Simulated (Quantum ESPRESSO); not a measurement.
Write the native input for Quantum ESPRESSO 7.5 that does the following.

* Task: single point
* Functional: PBE
* Potentials or basis: GBRV 1.5 PBE
* Cutoff: 612 eV
* Density cutoff: 4898 eV
* k mesh: 18 × 18 × 18
* Occupations: methfessel-paxton, width 0.1 eV
* Spin: no spin polarisation
* Mixing beta: 0.5
* Most SCF iterations: 120
* SCF threshold: 2e-10 Ry

The system is Mo.

```xyz
1
Lattice="-1.4400 1.4400 1.4400 1.4400 -1.4400 1.4400 1.4400 1.4400 -1.4400" Properties=species:S:1:pos:R:3 pbc="T T T"
Mo    0.0000    0.0000    0.0000
```

The cell was built by a generator and needn't be a form met in nature.

These files were run (other wordings do the same):

pw.in

```
&CONTROL
  calculation = 'scf'
  prefix = 'pwscf'
  outdir = './tmp'
  pseudo_dir = './pseudo'
  tprnfor = .true.
  tstress = .true.
  disk_io = 'nowf'
/
&SYSTEM
  ibrav = 0
  nat = 1
  ntyp = 1
  ecutwfc = 45
  ecutrho = 360
  nbnd = 13
  occupations = 'smearing'
  smearing = 'mp'
  degauss = 0.00734986
/
&ELECTRONS
  conv_thr = 2d-10
  electron_maxstep = 120
  mixing_beta = 0.5
/
ATOMIC_SPECIES
Mo    95.9500 mo_pbe_v1.uspp.F.UPF
CELL_PARAMETERS angstrom
  -1.4400000000    1.4400000000    1.4400000000
   1.4400000000   -1.4400000000    1.4400000000
   1.4400000000    1.4400000000   -1.4400000000
ATOMIC_POSITIONS crystal
Mo     0.0000000000    0.0000000000    0.0000000000
K_POINTS automatic
18 18 18 0 0 0
```

Potentials or basis: GBRV 1.5 PBE.

Launch:

```console
$ OMP_NUM_THREADS=1 pw.x -in pw.in > pw.out
```

It gave:

```
Pressure               : 125.8 GPa
Band gap on the k mesh : none (metal or under the smearing width)
```

Caveat: the pressure on the cell as given is tens of GPa.

Run time: 11 s on 1 thread of Intel(R) Xeon(R) 6975P-C (Granite Rapids), on a shared host, peak memory 0.08 GiB.
